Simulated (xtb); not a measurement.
# One shape, several levels: C3H5AlCl− (SMILES C#C[CH2][AlH2-][Cl])

Aim: a comparison of 4 runs (GFN-FF, GFN2-xTB, GFN0-xTB, GFN1-xTB) of C3H5AlCl−. 

The calculation is run with xtb 6.7.1.

4 further runs of the same task are left out: 4 set aside as unsound or not needed.

### Step 1. The system as given

C3H5AlCl− has 10 atoms, charge -1, and is taken as a singlet. SMILES: `C#C[CH2][AlH2-][Cl]`. The shape comes from GFN2-xTB, which is rough for such elements, and wasn't checked as a minimum. This is one conformer, not always the lowest.

Bond lengths: C1–C2 1.202 Å, C2–C3 1.432 Å, C3–Al4 2.074 Å, Al4–Cl5 2.091 Å, C1–H6 1.050 Å, C3–H7 1.103 Å, C3–H8 1.104 Å, Al4–H9 1.595 Å, Al4–H10 1.601 Å. Some angles: C1–C2–C3 179.3°, C2–C3–Al4 119.0°, C3–Al4–Cl5 111.9°, C2–C1–H6 176.1°, C2–C3–H7 108.2°, C2–C3–H8 108.3°, Al4–C3–H7 105.3°, Al4–C3–H8 109.4°, C3–Al4–H9 111.6°, C3–Al4–H10 105.6°.

### Step 2. Energy and gradient at GFN-FF (run 1)

Input file .CHRG:

```
-1
```

Input file .UHF:

```
0
```

Input file mol.coord:

```
$coord
     -4.214618381230     -1.185897629509      1.954127990953  c
     -2.088279648540     -1.294046655621      1.162276052951  c
      0.453420886343     -1.440764991937      0.244341587914  c
      2.166703282712      1.803460127037     -1.136178935170  al
      0.545374959567      2.997294606269     -4.536873377263  cl
     -6.081044182739     -0.968484638871      2.594329407454  h
      1.674675291643     -2.084972627822      1.805576620296  h
      0.540348288075     -2.940716206098     -1.203018548198  h
      1.967488354654      4.084756401946      0.822616679311  h
      5.035931149515      1.029371614606     -1.707197478248  h
$end
```

Command:

```console
$ xtb mol.coord --grad --gff -P 1 | tee xtb.out
```

Output:

```text
* xtb version 6.7.1
[...]
         ::                     SUMMARY                     ::
         :::::::::::::::::::::::::::::::::::::::::::::::::::::
         :: total energy              -2.523609758850 Eh    ::
         :: gradient norm              0.059627103268 Eh/a0 ::
         ::.................................................::
         :: bond energy               -1.464633820252 Eh    ::
         :: angle energy               0.000469774594 Eh    ::
         :: torsion energy             0.000017276055 Eh    ::
         :: repulsion energy           0.078684320139 Eh    ::
         :: electrostat energy        -1.132885096050 Eh    ::
         :: dispersion energy         -0.005285529974 Eh    ::
         :: HB energy                 -0.000000000197 Eh    ::
         :: XB energy                  0.000000000000 Eh    ::
         :: bonded atm energy          0.000023316835 Eh    ::
         :: external energy            0.000000000000 Eh    ::
         :: add. restraining           0.000000000000 Eh    ::
         :: total charge              -1.000000000000 e     ::
[...]
molecular dipole:
                 x           y           z       tot (Debye)
 q only:        0.221      -0.959       1.373       4.293
           -------------------------------------------------
          | TOTAL ENERGY               -2.523609758850 Eh   |
          | GRADIENT NORM               0.059627103268 Eh/α |
           -------------------------------------------------
########################################################################
[WARNING] Runtime exception occurred
-1- gfnff_setup: Could not read topology file.
########################################################################
[...]
```

Standard error:

```text
normal termination of xtb
```

It took 0.026 s on 1 thread of Intel Xeon Platinum 8488C (Sapphire Rapids), shared host.

### Step 3. Energy and forces at GFN2-xTB (run 2)

Input file input.inp:

```
$chrg -1
$spin 0
$end
```

Input file coord:

```
$coord
     -4.214618381230     -1.185897629509      1.954127990953  c
     -2.088279648540     -1.294046655621      1.162276052951  c
      0.453420886343     -1.440764991937      0.244341587914  c
      2.166703282712      1.803460127037     -1.136178935170  al
      0.545374959567      2.997294606269     -4.536873377263  cl
     -6.081044182739     -0.968484638871      2.594329407454  h
      1.674675291643     -2.084972627822      1.805576620296  h
      0.540348288075     -2.940716206098     -1.203018548198  h
      1.967488354654      4.084756401946      0.822616679311  h
      5.035931149515      1.029371614606     -1.707197478248  h
$end
```

Command:

```console
$ xtb --gfn2 --grad --input input.inp --json -- coord | tee coord.out
```

Output:

```text
* xtb version 6.7.1
[...]
          :  # basis functions                  37          :
[...]
          :  # electrons                        28          :
[...]
          :  Hamiltonian                  GFN2-xTB          :
[...]
          :  net charge                         -1          :
          :  unpaired electrons                  0          :
[...]
   *** convergence criteria satisfied after 15 iterations ***
[...]
         ::                     SUMMARY                     ::
         :::::::::::::::::::::::::::::::::::::::::::::::::::::
         :: total energy             -14.831606376167 Eh    ::
         :: gradient norm              0.000657284090 Eh/a0 ::
         :: HOMO-LUMO gap              5.512084527133 eV    ::
         ::.................................................::
         :: SCC energy               -15.042277781671 Eh    ::
         :: -> isotropic ES            0.134358044972 Eh    ::
         :: -> anisotropic ES          0.008194478950 Eh    ::
         :: -> anisotropic XC          0.005644425127 Eh    ::
         :: -> dispersion             -0.008147759832 Eh    ::
         :: repulsion energy           0.210671405504 Eh    ::
         :: add. restraining           0.000000000000 Eh    ::
         :: total charge              -1.000000000000 e     ::
         :::::::::::::::::::::::::::::::::::::::::::::::::::::
[...]
        14        2.0000           -0.1935039              -5.2655 (HOMO)
        15                          0.0090614               0.2466 (LUMO)
[...]
     #   Z          covCN         q      C6AA      α(0)
     1   6 c        1.909    -0.174    36.114     9.705
     2   6 c        1.971    -0.030    31.876     9.118
     3   6 c        3.646    -0.142    23.622     6.985
     4  13 al       3.333     0.307    94.748    19.835
     5  17 cl       0.768    -0.398   111.921    16.183
     6   1 h        0.928     0.010     2.888     2.657
     7   1 h        0.923    -0.012     3.268     2.827
     8   1 h        0.923     0.004     2.990     2.704
     9   1 h        0.868    -0.277    19.004     6.827
    10   1 h        0.866    -0.288    20.672     7.121
[...]
molecular dipole:
                 x           y           z       tot (Debye)
 q only:       -0.892      -1.613       1.310
   full:       -0.902      -1.923       1.736       6.972
molecular quadrupole (traceless):
[...]
          | TOTAL ENERGY              -14.831606376167 Eh   |
          | GRADIENT NORM               0.000657284090 Eh/α |
          | HOMO-LUMO GAP               5.512084527133 eV   |
           -------------------------------------------------
[...]
```

Standard error:

```text
normal termination of xtb
```

Wall time 0.046 s (1 thread of Intel Xeon Platinum 8488C (Sapphire Rapids), shared host).

### Step 4. Energy and gradient at GFN0-xTB (run 3)

Input file xcontrol:

```
$chrg -1
$spin 0
$end
```

Input file geom.xyz:

```xyz
10
start
C     -2.23028    -0.62755     1.03408
C     -1.10507    -0.68478     0.61505
C      0.23994    -0.76242     0.12930
Al     1.14657     0.95435    -0.60124
Cl     0.28860     1.58610    -2.40081
H     -3.21795    -0.51250     1.37286
H      0.88620    -1.10332     0.95547
H      0.28594    -1.55616    -0.63661
H      1.04115     2.16156     0.43531
H      2.66490     0.54472    -0.90341
```

Command:

```console
$ xtb geom.xyz --grad -I xcontrol --gfn 0 > xtb.out
```

Output:

```text
* xtb version 6.7.1
[...]
          :  # basis functions                  42          :
[...]
          :  # electrons                        28          :
[...]
 Zeroth order Hamiltonian       ...        0 min,  0.000 sec ( 11.985%)
[...]
         ::                     SUMMARY                     ::
         :::::::::::::::::::::::::::::::::::::::::::::::::::::
         :: total energy             -16.244621161182 Eh    ::
         :: gradient norm              0.025236730585 Eh/a0 ::
         :: HOMO-LUMO gap              5.545968142083 eV    ::
         ::.................................................::
         :: H0 energy                -15.247927574726 Eh    ::
         :: repulsion energy           0.210299721532 Eh    ::
         :: electrostat energy        -1.203856920820 Eh    ::
         :: -> Gsolv                   0.000000000000 Eh    ::
         ::    -> Gsasa                0.000000000000 Eh    ::
         ::    -> Gshift               0.000000000000 Eh    ::
         :: dispersion energy         -0.003136387168 Eh    ::
         :: short-range corr.          0.000000000000 Eh    ::
         :: add. restraining           0.000000000000 Eh    ::
         :: total charge              -1.000000000000 e     ::
         :::::::::::::::::::::::::::::::::::::::::::::::::::::
[...]
        14        2.0000           -0.4112181             -11.1898 (HOMO)
        15                         -0.2074075              -5.6438 (LUMO)
[...]
     #   Z          covCN         q      C6AA      α(0)
     1   6 C        1.909    -0.426    45.979    10.938
     2   6 C        1.971    -0.051    33.011     9.268
     3   6 C        3.646    -0.240    28.686     7.781
     4  13 Al       3.333     0.283   140.175    23.055
     5  17 Cl       0.768    -0.458   111.904    16.169
     6   1 H        0.928     0.092     1.864     2.135
     7   1 H        0.923     0.018     2.765     2.600
     8   1 H        0.923     0.036     2.497     2.471
     9   1 H        0.868    -0.119     6.294     3.929
    10   1 H        0.866    -0.135     6.996     4.143
[...]
          | TOTAL ENERGY              -16.244621161182 Eh   |
          | GRADIENT NORM               0.025236730585 Eh/α |
          | HOMO-LUMO GAP               5.545968142083 eV   |
           -------------------------------------------------
[...]
```

Standard error:

```text
normal termination of xtb
```

Wall time 0.039 s (1 thread of Intel Xeon Platinum 8488C (Sapphire Rapids), shared host).

### Step 5. Energy and forces at GFN1-xTB (run 4)

Input file struc.xyz:

```xyz
10
C3H5AlCl
C     -2.23028000    -0.62755000     1.03408000
C     -1.10507000    -0.68478000     0.61505000
C      0.23994000    -0.76242000     0.12930000
Al     1.14657000     0.95435000    -0.60124000
Cl     0.28860000     1.58610000    -2.40081000
H     -3.21795000    -0.51250000     1.37286000
H      0.88620000    -1.10332000     0.95547000
H      0.28594000    -1.55616000    -0.63661000
H      1.04115000     2.16156000     0.43531000
H      2.66490000     0.54472000    -0.90341000
```

Command:

```console
$ xtb --grad --gfn1 -c -1 --json -P 1 -- struc.xyz > struc.out 2> xtb.err
```

Output:

```text
* xtb version 6.7.1
[...]
          :  # basis functions                  42          :
[...]
          :  # electrons                        28          :
[...]
          :  Hamiltonian                  GFN1-xTB          :
[...]
          :  net charge                         -1          :
          :  unpaired electrons                  0          :
[...]
   *** convergence criteria satisfied after 10 iterations ***
[...]
         ::                     SUMMARY                     ::
         :::::::::::::::::::::::::::::::::::::::::::::::::::::
         :: total energy             -14.832616907408 Eh    ::
         :: gradient norm              0.040650303815 Eh/a0 ::
         :: HOMO-LUMO gap              5.578266814503 eV    ::
         ::.................................................::
         :: SCC energy               -15.031915399605 Eh    ::
         :: -> electrostatic           0.091437898712 Eh    ::
         :: repulsion energy           0.202856225238 Eh    ::
         :: dispersion energy         -0.003557733042 Eh    ::
         :: halogen bond corr.         0.000000000000 Eh    ::
         :: add. restraining           0.000000000000 Eh    ::
         :: total charge              -1.000000000000 e     ::
         :::::::::::::::::::::::::::::::::::::::::::::::::::::
[...]
        14        2.0000           -0.2235889              -6.0842 (HOMO)
        15                         -0.0185914              -0.5059 (LUMO)
[...]
     #   Z sym  total        # sym  WBO       # sym  WBO       # sym  WBO
 ---------------------------------------------------------------------------
     1   6 C    3.955 --     2 C    2.785     6 H    0.980
     2   6 C    3.977 --     1 C    2.785     3 C    1.112
     3   6 C    3.843 --     2 C    1.112     8 H    0.922     7 H    0.920
                             4 Al   0.715
     4  13 Al   3.628 --     5 Cl   1.028     9 H    0.854    10 H    0.852
                             3 C    0.715
     5  17 Cl   1.093 --     4 Al   1.028
     6   1 H    0.998 --     1 C    0.980
     7   1 H    1.010 --     3 C    0.920
     8   1 H    1.007 --     3 C    0.922
     9   1 H    0.961 --     4 Al   0.854
    10   1 H    0.949 --     4 Al   0.852
 ---------------------------------------------------------------------------
[...]
          | TOTAL ENERGY              -14.832616907408 Eh   |
          | GRADIENT NORM               0.040650303815 Eh/α |
          | HOMO-LUMO GAP               5.578266814503 eV   |
           -------------------------------------------------
[...]
```

Standard error:

```text
normal termination of xtb
```

Wall time 0.042 s (1 thread of Intel Xeon Platinum 8488C (Sapphire Rapids), shared host).

### Step 6. All runs side by side

```csv
run,level,energy (Eh),dispersion energy (kJ/mol),largest force (eV/Å),wall time
1,GFN-FF,-2.523610,-13.88,1.891,0.026 s
2,GFN2-xTB,-14.831606,-21.39,0.021,0.046 s
3,GFN0-xTB,-16.244621,-8.23,0.809,0.039 s
4,GFN1-xTB,-14.832617,-9.34,1.457,0.042 s
```

### Step 7. Results

| quantity | value |
| --- | --- |
| run 4: total energy | -14.83262 Eh |
| run 4: HOMO energy | -6.08 eV |
| run 4: LUMO energy | -0.51 eV |
| run 4: HOMO–LUMO gap | 5.58 eV |
| run 4: dispersion energy | -9.34 kJ/mol |
| run 4: largest force on an atom | 1.457 eV/Å |

What this shows: Over runs 2, 3, 4 the HOMO–LUMO gap runs from 5.51 eV (GFN2-xTB) to 5.58 eV (GFN1-xTB). Force-field and semi-empirical energies have zeros of their own, so their totals don't compare. All runs together took 0.15 s, the longest 0.046 s.
